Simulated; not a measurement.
# ClH5OSi (built from SMILES O.[SiH3]Cl): a barrier at many levels of theory

Aim: the barrier and energy of one elementary step (Si1–O7 formed, H2–H6 formed, Si1–H2 broken, H6–O7 broken) from LDA up to coupled cluster, on fixed structures, to see where each rung fails.

The runs use an electronic-structure code, Gaussian basis; single points in def2-TZVPP on PBE0-D4/def2-TZVP structures.

Levels: SPW92, PBE-D4, BLYP-D4, r2SCAN-D4, B97M-V, PBE0-D4, B3LYP-D4, r2SCAN0-D4, BHLYP-D4, CAM-B3LYP-D4, wB97X-V, wB97M-V, B2PLYP, PBE-QIDH, RPA on PBE, Hartree-Fock, MP2, CCSD, CCSD(T). The reference is CCSD(T) at the basis limit, from triple and quadruple zeta. Zero-point energies come from PBE0-D4 vibrations.

Cores are frozen in the correlated methods. B3LYP uses VWN-RPA correlation. B2PLYP carries no dispersion term here.

81 further runs of the same task are left out: 1 that didn't finish, 80 set aside as unsound or not needed.

## 1. The three structures

Charge 0, multiplicity 1. The folders r, ts and p hold the start, the saddle and the end; their coordinates stand in the first inputs.

```
  pair  r (Å)  ts (Å)  p (Å)
Si1–O7  2.734   1.857  1.634
 H2–H6  2.976   1.104  0.747
Si1–H2  1.479   1.714  4.405
 H6–O7  0.961   1.150  2.639
```

## 2. SPW92/def2-TZVPP

File r/in.yaml:

```yaml
crystal:
  periodic: [false, false, false]
  atoms:
    - {symbol: Si, position_ang: [-0.648437, -0.037553, -0.785477]}
    - {symbol: H, position_ang: [0.518586, 0.802131, -1.133535]}
    - {symbol: H, position_ang: [-0.294946, -1.459434, -0.605341]}
    - {symbol: H, position_ang: [-1.433675, 0.518714, 0.335597]}
    - {symbol: Cl, position_ang: [-1.898510, 0.035563, -2.441896]}
    - {symbol: H, position_ang: [1.866451, -0.355738, 1.254214]}
    - {symbol: O, position_ang: [0.943505, -0.159232, 1.433888]}
    - {symbol: H, position_ang: [0.947027, 0.655549, 1.942550]}
basis:
  gaussian: {orbitals: def2-TZVPP}
hamiltonian: {xc: lda}
```

File ts/in.yaml:

```yaml
crystal:
  periodic: [false, false, false]
  atoms:
    - {symbol: Si, position_ang: [-0.462051, -0.275677, -0.265926]}
    - {symbol: H, position_ang: [1.097516, -0.026722, -0.931047]}
    - {symbol: H, position_ang: [-0.429662, -1.712645, -0.610573]}
    - {symbol: H, position_ang: [-1.617324, -0.093112, 0.660073]}
    - {symbol: Cl, position_ang: [-1.161404, 0.967029, -1.784544]}
    - {symbol: H, position_ang: [1.298970, 0.208928, 0.129028]}
    - {symbol: O, position_ang: [0.723378, 0.086357, 1.116679]}
    - {symbol: H, position_ang: [0.550579, 0.845843, 1.686310]}
basis:
  gaussian: {orbitals: def2-TZVPP}
hamiltonian: {xc: lda}
```

File p/in.yaml:

```yaml
crystal:
  periodic: [false, false, false]
  atoms:
    - {symbol: Si, position_ang: [-1.142738, -0.191988, 0.146413]}
    - {symbol: H, position_ang: [3.088077, -0.429505, -1.057246]}
    - {symbol: H, position_ang: [-0.827217, -1.297403, -0.776262]}
    - {symbol: H, position_ang: [-2.011403, -0.612141, 1.269614]}
    - {symbol: Cl, position_ang: [-2.195624, 1.243272, -0.879426]}
    - {symbol: H, position_ang: [2.497748, -0.226120, -0.646588]}
    - {symbol: O, position_ang: [0.293566, 0.386057, 0.668163]}
    - {symbol: H, position_ang: [0.297590, 1.127828, 1.275332]}
basis:
  gaussian: {orbitals: def2-TZVPP}
hamiltonian: {xc: lda}
```

Each run has its own folder and the same command.

Run with:

```bash
$ dft run in.yaml --threads 2 --pin off --events-out ev --progress --plain --max-ram 4352MiB
```

After this run come: PBE-D4/def2-TZVPP; BLYP-D4/def2-TZVPP; r2SCAN-D4/def2-TZVPP; B97M-V/def2-TZVPP; PBE0-D4/def2-TZVPP; B3LYP-D4/def2-TZVPP; r2SCAN0-D4/def2-TZVPP; BHLYP-D4/def2-TZVPP; CAM-B3LYP-D4/def2-TZVPP; wB97X-V/def2-TZVPP; wB97M-V/def2-TZVPP; B2PLYP/def2-TZVPP; PBE-QIDH/def2-TZVPP; RPA on PBE/def2-TZVPP; CCSD(T)/def2-TZVPP; MP2/def2-QZVPP; Vibrations of the start structure; Vibrations of the end structure.

**Question.** What will these runs give? Wanted: barrier, CCSD(T)/CBS; reverse barrier, CCSD(T)/CBS; step energy, CCSD(T)/CBS; barrier with zero-point energy; step energy with zero-point energy; imaginary mode at the saddle; largest T1 diagnostic.

The runs gave:

| quantity | value |
| --- | --- |
| barrier, CCSD(T)/CBS | 173.4 kJ/mol |
| reverse barrier, CCSD(T)/CBS | 242.4 kJ/mol |
| step energy, CCSD(T)/CBS | -69.0 kJ/mol |
| barrier with zero-point energy | 166.1 kJ/mol |
| step energy with zero-point energy | -83.3 kJ/mol |
| imaginary mode at the saddle | 1327i cm⁻¹ |
| largest T1 diagnostic | 0.011 |

What this shows: The functionals run from B2PLYP, off by -1.6 kJ/mol, to SPW92, off by -66.5 kJ/mol, against CCSD(T)/CBS. By rung, the mean size of the error is: LDA 66.5, GGA 25.9, meta-GGA 19.4, hybrid 12.7, range-separated hybrid 5.8, double hybrid 4.3 kJ/mol. PBE-D4 gives a barrier 34.7 kJ/mol too low, outside chemical accuracy (1 kcal/mol, 4.2 kJ/mol). Every functional without exact exchange puts the barrier too low, the usual mark of self-interaction error, which favours the spread-out density of a saddle. The barrier rises with the share of exact exchange, from BLYP-D4 through B3LYP-D4 to BHLYP-D4 (-17.1, -6.6, +12.0 kJ/mol). Hartree-Fock, with no correlation, is off by +60.6 kJ/mol. Zero-point motion lowers the barrier by 7.3 kJ/mol.

Timing: 136 of the runs behind this (inputs of 2 to 8 atoms) took 0.1 s to 2.4 min of wall time each (median 2.3 s), on 2 threads of Arm Neoverse V1. Of these: CCSD(T)/def2-QZVPP (2 runs, 2 to 3 atoms), 0.25 to 1.4 s each; PBE0-D4/def2-TZVPP (7 runs, 2 to 8 atoms), 0.1 to 2.8 s each; CAM-B3LYP-D4/def2-TZVPP (7 runs, 2 to 8 atoms), 0.15 to 3.2 s each; wB97X-V/def2-TZVPP (7 runs, 2 to 8 atoms), 0.2 to 8 s each; MP2/def2-QZVPP (5 runs, 5 to 8 atoms), 3.6 to 14 s each; PBE0-D4/def2-TZVP (2 runs, 8 atoms), 83 s to 2.4 min each. This isn't a like-for-like benchmark. The hosts were shared, so the times are rough. The program was a development build.
